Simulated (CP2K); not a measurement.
# ZnH2 (SMILES [H][Zn][H]): AM1, part 2 of 2

CP2K 2026.2. The steps go on from the part before.

## 3. The doublet anion

File molecule.inp:

```
&GLOBAL
  PROJECT molecule
  RUN_TYPE ENERGY
  PRINT_LEVEL MEDIUM
&END

&FORCE_EVAL
  METHOD QUICKSTEP
  &DFT
    CHARGE -1
    MULTIPLICITY 2
    UKS T
    &QS
      METHOD AM1
      EPS_DEFAULT 1.0E-10
      &SE
        &COULOMB
          CUTOFF [angstrom] 50
          RC_RANGE [angstrom] 0
        &END
        &EXCHANGE
          CUTOFF [angstrom] 50
          RC_RANGE [angstrom] 0
        &END
      &END
    &END
    &POISSON
      PERIODIC NONE
      POISSON_SOLVER ANALYTIC
    &END
    &SCF
      SCF_GUESS ATOMIC
      EPS_SCF 1.0E-07
      MAX_SCF 150
      &DIAGONALIZATION
        ALGORITHM STANDARD
      &END
      &MIXING
        METHOD DIRECT_P_MIXING
        ALPHA 0.4
      &END
    &END
    &PRINT
      &MOMENTS
        PERIODIC F
        REFERENCE COM
        MAX_MOMENT 1
      &END
      &MO ON
        ENERGIES T
        OCCUPATION_NUMBERS T
        NDIGITS 6
        &EACH
          QS_SCF 0
        &END
        ADD_LAST NUMERIC
      &END
      &HIRSHFELD OFF
      &END
    &END
  &END
  &SUBSYS
    &CELL
      ABC [angstrom] 16 16 19
      PERIODIC NONE
    &END
    &COORD
      Zn     0.000210     0.000120    -0.000080
      H     -0.018120    -0.022340     1.498900
      H      0.017920     0.022220    -1.498820
    &END
    &TOPOLOGY
      &CENTER_COORDINATES
      &END
    &END
  &END
&END
```

On the command line:

```bash
$ OMP_NUM_THREADS=1 cp2k.psmp molecule.inp > molecule.out
```

The log of the run:

```text
CP2K| version string:                                       CP2K version 2026.2
 CP2K| Input file name                                              molecule.inp

 GLOBAL| Basis set file name                                           BASIS_SET
 GLOBAL| Potential file name                                           POTENTIAL
 GLOBAL| Coordinate file name                                      __STD_INPUT__
 GLOBAL| Method name                                                        CP2K
 GLOBAL| Project name                                                   molecule
 GLOBAL| Run type                                                         ENERGY
 GLOBAL| FFT library                                                       FFTW3
 GLOBAL| Diagonalization library                                       ScaLAPACK
 GLOBAL| Global print level                                               MEDIUM
 GLOBAL| Total number of message passing processes                             1
 GLOBAL| Number of threads for this process                                    1
 GLOBAL| CPU model name                                                  UNKNOWN

 CELL| Volume [angstrom^3]:                                          4864.000000
 CELL| Vector a [angstrom]:      16.000     0.000     0.000   |a| =    16.000000
 CELL| Vector b [angstrom]:       0.000    16.000     0.000   |b| =    16.000000
 CELL| Vector c [angstrom]:       0.000     0.000    19.000   |c| =    19.000000
 CELL| Angle (b,c), alpha [degree]:                                    90.000000
 CELL| Angle (a,c), beta  [degree]:                                    90.000000
 CELL| Angle (a,b), gamma [degree]:                                    90.000000
 CELL| Numerically orthorhombic:                                             YES
 CELL| Periodicity                                                          NONE

 GENERATE|  Preliminary Number of Bonds generated:                             0
 GENERATE|  Achieved consistency in connectivity generation.

                                   2008 - 2015

 SEMIEMPIRICAL|                             Coulomb Integral cutoff/taper values
 SEMIEMPIRICAL| Cutoff [a.u.]                                             94.486
 SEMIEMPIRICAL| Taper  [a.u.]                                             94.486
 SEMIEMPIRICAL| Range  [a.u.]                                              0.000

 SEMIEMPIRICAL|                            Exchange Integral cutoff/taper values
 SEMIEMPIRICAL| Cutoff [a.u.]                                             94.486
 SEMIEMPIRICAL| Taper  [a.u.]                                             94.486
 SEMIEMPIRICAL| Range  [a.u.]                                              0.000

 ATOMIC KIND INFORMATION

  1. Atomic kind: Zn                                    Number of atoms:       1

     Orbital Basis Set                                               Zinc_STO-6G

       Number of orbital shell sets:                                           2
       Number of orbital shells:                                               2
       Number of primitive Cartesian functions:                               12
       Number of Cartesian basis functions:                                    4
       Number of spherical basis functions:                                    4
       Norm type:                                                              2

     AE Potential information for                                           Zinc
       Gaussian exponent of the core charge distribution:               1.280000
       Electronic configuration (s p d ...):                       2   0   0   0

  2. Atomic kind: H                                     Number of atoms:       2

     Orbital Basis Set                                           Hydrogen_STO-6G

       Number of orbital shell sets:                                           1
       Number of orbital shells:                                               1
       Number of primitive Cartesian functions:                                6
       Number of Cartesian basis functions:                                    1
       Number of spherical basis functions:                                    1
       Norm type:                                                              2

     AE Potential information for                                       Hydrogen
       Gaussian exponent of the core charge distribution:              12.500000
       Electronic configuration (s p d ...):                       1   0   0   0

 MOLECULE KIND INFORMATION

 All atoms are their own molecule, skipping detailed information

 TOTAL NUMBERS AND MAXIMUM NUMBERS

  Total number of            - Atomic kinds:                                   2
                             - Atoms:                                          3
                             - Shell sets:                                     4
                             - Shells:                                         4
                             - Primitive Cartesian functions:                 24
                             - Cartesian basis functions:                      6
                             - Spherical basis functions:                      6

  Maximum angular momentum of the orbital basis functions:                     1

 MODULE QUICKSTEP: ATOMIC COORDINATES IN ANGSTROM

   Atom Kind Element         X             Y             Z       Z(eff)     Mass
      1    1 Zn   30      8.000310      8.000180      9.499880   2.0000  65.3800
      2    2 H     1      7.981980      7.977720     10.998860   1.0000   1.0079
      3    2 H     1      8.018020      8.022280      8.001140   1.0000   1.0079

 SCF PARAMETERS         Density guess:                                    ATOMIC
                        --------------------------------------------------------
                        max_scf:                                             150
                        max_scf_history:                                       0
                        max_diis:                                              4
                        --------------------------------------------------------
                        eps_scf:                                        1.00E-07
                        eps_scf_history:                                0.00E+00
                        eps_diis:                                       1.00E-01
                        eps_eigval:                                     1.00E-05
                        --------------------------------------------------------
                        level_shift [a.u.]:                             0.000000
                        --------------------------------------------------------
                        Mixing method:                           DIRECT_P_MIXING
                        --------------------------------------------------------
                        No outer SCF

 PW_GRID| Information for grid number                                          1
 PW_GRID| Cutoff [a.u.]                                                      1.0
 PW_GRID| spherical cutoff:                                                   NO
 PW_GRID|   Bounds   1             -7       7                Points:          15
 PW_GRID|   Bounds   2             -7       7                Points:          15
 PW_GRID|   Bounds   3             -9       8                Points:          18
 PW_GRID| Volume element (a.u.^3)   8.105         Volume (a.u.^3)     32823.8994
 PW_GRID| Grid span                                                    FULLSPACE

 POISSON| Solver                                                        ANALYTIC
 POISSON| Periodicity                                                       NONE

 Extrapolation method: initial_guess

 Spin 1

 Number of electrons:                                                          3
 Number of occupied orbitals:                                                  3
 Number of molecular orbitals:                                                 3

 Spin 2

 Number of electrons:                                                          2
 Number of occupied orbitals:                                                  2
 Number of molecular orbitals:                                                 2

 Number of orbital functions:                                                  6
 Number of independent orbital functions:                                      6

 SCF WAVEFUNCTION OPTIMIZATION

  Step     Update method      Time    Convergence         Total energy    Change
  ------------------------------------------------------------------------------
     1 P_Mix/Diag. 0.40E+00    0.0     0.66666666        -0.8952708105 -8.95E-01
     2 P_Mix/Diag. 0.40E+00    0.0     0.39999999        -1.3028275290 -4.08E-01
     3 P_Mix/Diag. 0.40E+00    0.0     0.23999999        -1.5721179273 -2.69E-01
     4 P_Mix/Diag. 0.40E+00    0.0     0.14399998        -1.7487882439 -1.77E-01
     5 P_Mix/Diag. 0.40E+00    0.0     0.08639998        -1.8634520774 -1.15E-01
     6 DIIS/Diag.  0.94E-02    0.0     0.18354016        -1.9370333996 -7.36E-02
     7 P_Mix/Diag. 0.40E+00    0.0     0.02954798        -2.0606589307 -1.24E-01
     8 DIIS/Diag.  0.19E-02    0.0     0.01717272        -2.0611633090 -5.04E-04
     9 DIIS/Diag.  0.51E-02    0.0     0.01562584        -2.0621303502 -9.67E-04
    10 DIIS/Diag.  0.96E-03    0.0     0.00629992        -2.0623075441 -1.77E-04
    11 DIIS/Diag.  0.75E-04    0.0     0.00013121        -2.0623183742 -1.08E-05
    12 DIIS/Diag.  0.26E-04    0.0     0.00008539        -2.0623184124 -3.82E-08
    13 DIIS/Diag.  0.14E-05    0.0     0.00000314        -2.0623184180 -5.57E-09
    14 DIIS/Diag.  0.13E-05    0.0     0.00000138        -2.0623184180 -1.48E-11
    15 DIIS/Diag.  0.12E-05    0.0     0.00000084        -2.0623184180 -5.66E-12
    16 DIIS/Diag.  0.11E-05    0.0     0.00000061        -2.0623184180 -3.22E-12
    17 DIIS/Diag.  0.11E-05    0.0     0.00000129        -2.0623184180 -2.25E-12
    18 DIIS/Diag.  0.10E-05    0.0     0.00000089        -2.0623184180 -4.48E-12
    19 DIIS/Diag.  0.94E-06    0.0     0.00000078        -2.0623184180 -2.85E-12
    20 DIIS/Diag.  0.89E-06    0.0     0.00000077        -2.0623184180 -2.37E-12
    21 DIIS/Diag.  0.84E-06    0.0     0.00000080        -2.0623184180 -2.20E-12
    22 DIIS/Diag.  0.79E-06    0.0     0.00000070        -2.0623184180 -2.16E-12
    23 DIIS/Diag.  0.74E-06    0.0     0.00000066        -2.0623184180 -1.76E-12
    24 DIIS/Diag.  0.70E-06    0.0     0.00000063        -2.0623184180 -1.56E-12
    25 DIIS/Diag.  0.66E-06    0.0     0.00000060        -2.0623184180 -1.40E-12
    26 DIIS/Diag.  0.62E-06    0.0     0.00000056        -2.0623184181 -1.26E-12
    27 DIIS/Diag.  0.59E-06    0.0     0.00000053        -2.0623184181 -1.10E-12
    28 DIIS/Diag.  0.55E-06    0.0     0.00000050        -2.0623184181 -9.76E-13
    29 DIIS/Diag.  0.52E-06    0.0     0.00000047        -2.0623184181 -8.68E-13
    30 DIIS/Diag.  0.49E-06    0.0     0.00000044        -2.0623184181 -7.71E-13
    31 DIIS/Diag.  0.46E-06    0.0     0.00000042        -2.0623184181 -6.81E-13
    32 DIIS/Diag.  0.44E-06    0.0     0.00000039        -2.0623184181 -6.05E-13
    33 DIIS/Diag.  0.41E-06    0.0     0.00000037        -2.0623184181 -5.37E-13
    34 DIIS/Diag.  0.39E-06    0.0     0.00000035        -2.0623184181 -4.76E-13
    35 DIIS/Diag.  0.37E-06    0.0     0.00000033        -2.0623184181 -4.24E-13
    36 DIIS/Diag.  0.34E-06    0.0     0.00000031        -2.0623184181 -3.75E-13
    37 DIIS/Diag.  0.32E-06    0.0     0.00000029        -2.0623184181 -3.34E-13
    38 DIIS/Diag.  0.31E-06    0.0     0.00000027        -2.0623184181 -2.95E-13
    39 DIIS/Diag.  0.29E-06    0.0     0.00000026        -2.0623184181 -2.62E-13
    40 DIIS/Diag.  0.27E-06    0.0     0.00000024        -2.0623184181 -2.32E-13
    41 DIIS/Diag.  0.26E-06    0.0     0.00000023        -2.0623184181 -2.07E-13
    42 DIIS/Diag.  0.24E-06    0.0     0.00000022        -2.0623184181 -1.83E-13
    43 DIIS/Diag.  0.23E-06    0.0     0.00000020        -2.0623184181 -1.63E-13
    44 DIIS/Diag.  0.21E-06    0.0     0.00000019        -2.0623184181 -1.45E-13
    45 DIIS/Diag.  0.20E-06    0.0     0.00000018        -2.0623184181 -1.28E-13
    46 DIIS/Diag.  0.19E-06    0.0     0.00000017        -2.0623184181 -1.13E-13
    47 DIIS/Diag.  0.18E-06    0.0     0.00000016        -2.0623184181 -1.01E-13
    48 DIIS/Diag.  0.17E-06    0.0     0.00000015        -2.0623184181 -9.02E-14
    49 DIIS/Diag.  0.16E-06    0.0     0.00000014        -2.0623184181 -7.95E-14
    50 DIIS/Diag.  0.15E-06    0.0     0.00000013        -2.0623184181 -7.02E-14
    51 DIIS/Diag.  0.14E-06    0.0     0.00000013        -2.0623184181 -6.35E-14
    52 DIIS/Diag.  0.13E-06    0.0     0.00000012        -2.0623184181 -5.51E-14
    53 DIIS/Diag.  0.13E-06    0.0     0.00000011        -2.0623184181 -4.93E-14
    54 DIIS/Diag.  0.12E-06    0.0     0.00000011        -2.0623184181 -4.40E-14
    55 DIIS/Diag.  0.11E-06    0.0     0.00000010        -2.0623184181 -3.91E-14

  *** SCF run converged in    55 steps ***

  Core-core repulsion energy [eV]:                             38.64862539477616
  Core Hamiltonian energy [eV]:                               -83.84440322024628
  Two-electron integral energy [eV]:                          -21.84552056558612
  Electronic energy [eV]:                                     -94.76716350303933

  Total energy [eV]:                                          -56.11853810826317

  Atomic reference energy [eV]:                                58.94324178219522
  Heat of formation [kcal/mol]:                                65.13921934461891

 MO| ALPHA EIGENVALUES AND OCCUPATION NUMBERS
 MO|
 MO|  Index      Eigenvalue [a.u.]        Eigenvalue [eV]             Occupation
 MO|      1              -0.188711              -5.135083               1.000000
 MO|      2              -0.165391              -4.500524               1.000000
 MO|      3               0.030059               0.817947               1.000000
 MO| Sum:                                                               3.000000
 MO| E(Fermi):            0.030059 a.u.          0.817947 eV

 MO| BETA EIGENVALUES AND OCCUPATION NUMBERS
 MO|
 MO|  Index      Eigenvalue [a.u.]        Eigenvalue [eV]             Occupation
 MO|      1              -0.139012              -3.782721               1.000000
 MO|      2              -0.131810              -3.586734               1.000000
 MO| Sum:                                                               2.000000
 MO| E(Fermi):           -0.131810 a.u.         -3.586734 eV

 POPULATION ANALYSIS

 # Atom  Element  Kind  Atomic population (alpha,beta)   Net charge  Spin moment
      1     Zn       1           1.211925     0.720392     0.067683     0.491533
      2     H        2           0.894049     0.639809    -0.533857     0.254240
      3     H        2           0.894026     0.639800    -0.533826     0.254227
 # Total charge and spin         3.000000     2.000000    -1.000000

 SE_DIPOLE| Dipole type                                             non-periodic
 SE_DIPOLE| Moment [a.u.]           0.00017373       0.00009705       0.00041585
 SE_DIPOLE| Moment [Debye]          0.00044159       0.00024668       0.00105699
 SE_DIPOLE| Derivative [a.u.]       0.00000000       0.00000000       0.00000000

 ENERGY| Total FORCE_EVAL ( QS ) energy [hartree]             -2.062318418059506

 MEMORY| Estimated peak process memory [MiB]                                 138

 -------------------------------------------------------------------------------
 ----                             MULTIGRID INFO                            ----
 -------------------------------------------------------------------------------
 total grid count     :           342              cutoff [a.u.]            1.00

 -------------------------------------------------------------------------------
 -                                                                             -
 -                                T I M I N G                                  -
 -                                                                             -
 -------------------------------------------------------------------------------
 SUBROUTINE                       CALLS  ASD         SELF TIME        TOTAL TIME
                                MAXIMUM       AVERAGE  MAXIMUM  AVERAGE  MAXIMUM
 CP2K                                 1  1.0    0.003    0.003    0.098    0.098
 qs_energies                          1  2.0    0.000    0.000    0.091    0.091
 scf_env_do_scf                       1  3.0    0.000    0.000    0.090    0.090
 scf_env_do_scf_inner_loop           55  4.0    0.002    0.002    0.090    0.090
 qs_scf_new_mos                      55  5.0    0.000    0.000    0.065    0.065
 calculate_dm_sparse                110  6.0    0.000    0.000    0.040    0.040
 cp_dbcsr_plus_fm_fm_t              110  7.0    0.001    0.001    0.040    0.040
 dbcsr_multiply_generic             110  8.0    0.002    0.002    0.032    0.032
 qs_ks_update_qs_env                 55  5.0    0.000    0.000    0.020    0.020
 rebuild_ks_matrix                   55  6.0    0.000    0.000    0.019    0.019
 build_se_fock_matrix                55  7.0    0.000    0.000    0.019    0.019
 build_fock_matrix_coulomb           55  8.0    0.001    0.001    0.016    0.016
 make_m2s                           220  9.0    0.001    0.001    0.013    0.013
 qs_diis_b_step                      54  6.0    0.001    0.001    0.010    0.010
 multiply_cannon                    110  9.0    0.006    0.006    0.010    0.010
 -------------------------------------------------------------------------------

 -------------------------------------------------------------------------------
```

It took 0.34 s on 1 thread of Arm Neoverse V1, shared host.

## 4. Summary of results

What follows sums up all 2 parts.

Level: AM1.

| quantity | value |
| --- | --- |
| singlet ZnH2: total energy | -2.10310 Eh |
| singlet ZnH2: dipole moment | 0.00 D |
| singlet ZnH2: heat of formation | 39.5 kcal/mol |
| doublet anion: total energy | -2.06232 Eh |
| doublet anion: HOMO energy (highest over α and β) | 0.82 eV |
| doublet anion: heat of formation | 65.1 kcal/mol |
| vertical electron affinity (to the doublet anion) | -1.110 eV |

**Reading.** The anion lies 1.11 eV (107 kJ/mol) above the neutral: the electron isn't bound at this level. 
